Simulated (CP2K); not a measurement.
# C2H4OSi (SMILES OC#C[SiH3]): GFN1-xTB

Aim: the energy difference between two shapes of C2H4OSi at GFN1-xTB, from 2 runs. 

The calculation is run with CP2K 2026.2.

1 further run of the same task is left out (set aside as unsound or not needed).

### Step 1. The structure to begin with

The species is C2H4OSi (8 atoms), meant as a singlet with charge 0. SMILES: `OC#C[SiH3]`. The shape is that of a PBE0-D4/def2-TZVP optimisation.

Bond lengths: O1–C2 1.296 Å, C2–C3 1.208 Å, C3–Si4 1.808 Å, O1–H5 0.965 Å, Si4–H6 1.485 Å, Si4–H7 1.485 Å, Si4–H8 1.485 Å. Angles: O1–C2–C3 176.6°, C2–C3–Si4 179.5°, C2–O1–H5 110.6°, C3–Si4–H6 110.5°, C3–Si4–H7 109.4°, C3–Si4–H8 110.4°, H6–Si4–H7 108.9°, H6–Si4–H8 108.8°, H7–Si4–H8 108.9°.

### Step 2. Energy and gradient at GFN1-xTB

Input file run.inp:

```
&force_eval
  method Quickstep
  &dft
    # Quickstep
    &qs
      method XTB
      eps_default 1.0E-10
      &xtb
        gfn_type TBLITE
        &tblite
          method GFN1
        &end
        check_atomic_charges F
      &end
    &end
    &poisson
      periodic NONE
      poisson_solver ANALYTIC
    &end
    # SCF settings
    &scf
      scf_guess ATOMIC
      eps_scf 1.0E-07
      max_scf 150
      added_mos 8
      &diagonalization
        algorithm STANDARD
      &end
      &mixing
        method DIRECT_P_MIXING
        alpha 0.4
      &end
      &smear ON
        method FERMI_DIRAC
        electronic_temperature [K] 300
      &end
    &end
    # extra output
    &print
      &moments
        periodic F
        reference COM
        max_moment 1
      &end
      &mo ON
        energies T
        occupation_numbers T
        ndigits 6
        &each
          qs_scf 0
        &end
        add_last NUMERIC
      &end
      &hirshfeld OFF
      &end
    &end
  &end
  &subsys
    &cell
      abc 13.3 11.5 10.3
      periodic NONE
    &end
    &coord
      UNIT bohr
      O      4.8739816     1.7534769     0.9223753
      C      2.6095228     0.9252099     0.4971869
      C      0.4969980     0.1014783     0.2263892
      Si    -2.6637579    -1.1240091    -0.2048463
      H      5.5195121     2.6350341    -0.5380050
      H     -4.4399115     0.0874943     1.5990862
      H     -3.5213157    -0.5880828    -2.8232508
      H     -2.7009855    -3.8985050     0.2158067
    &end
    &topology
      &center_coordinates
      &end
    &end
  &end
  &print
    &forces ON
    &end
  &end
&end

&global
  project run
  run_type ENERGY_FORCE
  print_level MEDIUM
&end
```

Launch:

```sh
$ OMP_NUM_THREADS=1 cp2k.psmp -i run.inp > run.out 2>&1
```

Log:

```text
CP2K| version string:                                       CP2K version 2026.2
[...]
 GLOBAL| Method name                                                        CP2K
[...]
 GLOBAL| Run type                                                   ENERGY_FORCE
[...]
                             - Atoms:                                          8
[...]
                             - Spherical basis functions:                     29
[...]
 Number of electrons:                                                         22
[...]
  *** SCF run converged in    13 steps ***
[...]
  Fermi energy:                                                -0.27898442555232
[...]
 TB_DIPOLE| Moment [Debye]          1.63112051       1.24703170      -1.28645750
 TB_DIPOLE| Derivative [a.u.]       0.00000000       0.00000000       0.00000000
[...]
 ENERGY| Total FORCE_EVAL ( QS ) energy [hartree]            -12.885055529192570
 FORCES| Atomic forces [hartree/bohr]
 FORCES|   Atom     x               y               z               |f|
 FORCES|      1 -2.06594061E-03  2.37804020E-04 -2.82359759E-03   3.50675985E-03
 FORCES|      2  1.38008588E-02  3.81644424E-03  5.64002643E-03   1.53895695E-02
 FORCES|      3 -1.14899257E-02 -4.36112202E-03 -1.77714661E-03   1.24175693E-02
 FORCES|      4 -1.69956982E-02 -6.51523408E-03 -2.57568749E-03   1.83830411E-02
 FORCES|      5  4.44342988E-03  2.04780603E-03 -2.04555922E-04   4.89687878E-03
 FORCES|      6  7.56232187E-03 -4.38993201E-03 -6.87905760E-03   1.11257201E-02
 FORCES|      7  3.89702589E-03 -1.83981020E-03  1.01726453E-02   1.10478244E-02
 FORCES|      8  8.47928074E-04  1.10040440E-02 -1.55262650E-03   1.11453406E-02
 FORCES| Sum    -9.95297594E-17  8.15320034E-17  1.75640752E-17
 FORCES| Total atomic force                                       1.29854293E-16
[...]
```

It took 0.28 s on 1 thread of Arm Neoverse V1, shared host.

### Step 3. The distorted shape at the same level

Input file job.inp:

```
&GLOBAL
    PROJECT job
    RUN_TYPE ENERGY_FORCE
    PRINT_LEVEL MEDIUM
&END GLOBAL

&FORCE_EVAL
    METHOD QS
    &DFT
        &QS
            METHOD XTB
            EPS_DEFAULT 1.0E-10
            &XTB
                GFN_TYPE TBLITE
                &TBLITE
                    METHOD GFN1
                &END TBLITE
                CHECK_ATOMIC_CHARGES F
            &END XTB
        &END QS
        &POISSON
            PERIODIC NONE
            POISSON_SOLVER ANALYTIC
        &END POISSON
        &SCF
            SCF_GUESS ATOMIC
            EPS_SCF 1.0E-07
            MAX_SCF 150
            ADDED_MOS 8
            &DIAGONALIZATION
                ALGORITHM STANDARD
            &END DIAGONALIZATION
            &MIXING
                METHOD DIRECT_P_MIXING
                ALPHA 0.4
            &END MIXING
            &SMEAR ON
                METHOD FERMI_DIRAC
                ELECTRONIC_TEMPERATURE [K] 300
            &END SMEAR
        &END SCF
        &PRINT
            &MOMENTS
                PERIODIC F
                REFERENCE COM
                MAX_MOMENT 1
            &END MOMENTS
            &MO ON
                ENERGIES T
                OCCUPATION_NUMBERS T
                NDIGITS 6
                &EACH
                    QS_SCF 0
                &END EACH
                ADD_LAST NUMERIC
            &END MO
            &HIRSHFELD OFF
            &END HIRSHFELD
        &END PRINT
    &END DFT
    &SUBSYS
        &CELL
            ABC 13.2 11.6 10.3
            PERIODIC NONE
        &END CELL
        &COORD
            UNIT bohr
            O      4.8337475     1.7197415     0.8231288
            C      2.7113394     0.7827510     0.5341179
            C      0.4354817     0.2629856     0.0217073
            Si    -2.7782451    -1.5056261    -0.3336217
            H      5.4485453     2.7764820    -0.4516653
            H     -4.3487020    -0.0630488     1.5496718
            H     -3.3596760    -0.7041157    -2.7413047
            H     -2.5715506    -3.9689880    -0.0270023
        &END COORD
        &TOPOLOGY
            &CENTER_COORDINATES
            &END CENTER_COORDINATES
        &END TOPOLOGY
    &END SUBSYS
    &PRINT
        &FORCES ON
        &END FORCES
    &END PRINT
&END FORCE_EVAL
```

Launch:

```sh
$ OMP_NUM_THREADS=1 cp2k.psmp -i job.inp -o job.out
```

Log:

```text
CP2K| version string:                                       CP2K version 2026.2
[...]
 GLOBAL| Method name                                                        CP2K
[...]
 GLOBAL| Run type                                                   ENERGY_FORCE
[...]
                             - Atoms:                                          8
[...]
                             - Spherical basis functions:                     29
[...]
 Number of electrons:                                                         22
[...]
  *** SCF run converged in    14 steps ***
[...]
  Fermi energy:                                                -0.27173427146484
[...]
 TB_DIPOLE| Moment [Debye]          1.49409961       0.80088549      -1.06960386
 TB_DIPOLE| Derivative [a.u.]       0.00000000       0.00000000       0.00000000
[...]
 ENERGY| Total FORCE_EVAL ( QS ) energy [hartree]            -12.857461772033529
 FORCES| Atomic forces [hartree/bohr]
 FORCES|   Atom     x               y               z               |f|
 FORCES|      1  5.49821699E-02  4.43497464E-03  3.70073761E-02   6.64247988E-02
 FORCES|      2 -1.41011690E-01 -3.52698033E-02 -3.22071245E-02   1.48881008E-01
 FORCES|      3  4.39688869E-02 -1.23074027E-02  1.85957461E-02   4.93004762E-02
 FORCES|      4  3.49496109E-02  9.56201071E-02  3.09956518E-02   1.06420912E-01
 FORCES|      5  1.02851666E-02  1.91507810E-02 -2.45716546E-02   3.28070614E-02
 FORCES|      6  5.29660152E-03 -1.35082765E-02 -1.01502460E-02   1.77074847E-02
 FORCES|      7 -1.27781893E-02  5.19749425E-03 -2.95934456E-02   3.26506981E-02
 FORCES|      8  4.30744306E-03 -6.33178744E-02  9.92369666E-03   6.42354033E-02
 FORCES| Sum    -4.29344060E-16 -1.38777878E-17  1.00613962E-16
 FORCES| Total atomic force                                       4.41193931E-16
[...]
```

Run time: 0.28 s. Hardware: 1 thread of Arm Neoverse V1, shared host.

### Step 4. Outcome

Level: GFN1-xTB.

| quantity | value |
| --- | --- |
| first shape: total energy | -12.88506 Eh |
| first shape: dipole moment (from atomic charges alone) | 2.42 D |
| first shape: HOMO energy | -12.01 eV |
| first shape: LUMO energy | -6.70 eV |
| first shape: HOMO–LUMO gap | 5.31 eV |
| first shape: largest force on an atom | 0.945 eV/Å |
| distorted shape: total energy | -12.85746 Eh |
| distorted shape: dipole moment (from atomic charges alone) | 2.00 D |
| distorted shape: HOMO energy | -11.37 eV |
| distorted shape: LUMO energy | -6.50 eV |
| distorted shape: HOMO–LUMO gap | 4.87 eV |
| distorted shape: largest force on an atom | 7.656 eV/Å |
| energy change with the atoms displaced | 0.751 eV |

In words: With the atoms displaced the energy rises by 0.75 eV (17.3 kcal/mol). The first shape isn't relaxed at this level, so the change isn't measured from a minimum. The largest force (first shape) is 0.95 eV/Å: the shape isn't a stationary point for this species at this level. The dipole (first shape) comes from point charges on the atoms alone, without atomic dipoles, so it is partial. The dipole (distorted shape) comes from point charges on the atoms alone, without atomic dipoles, so it is partial.
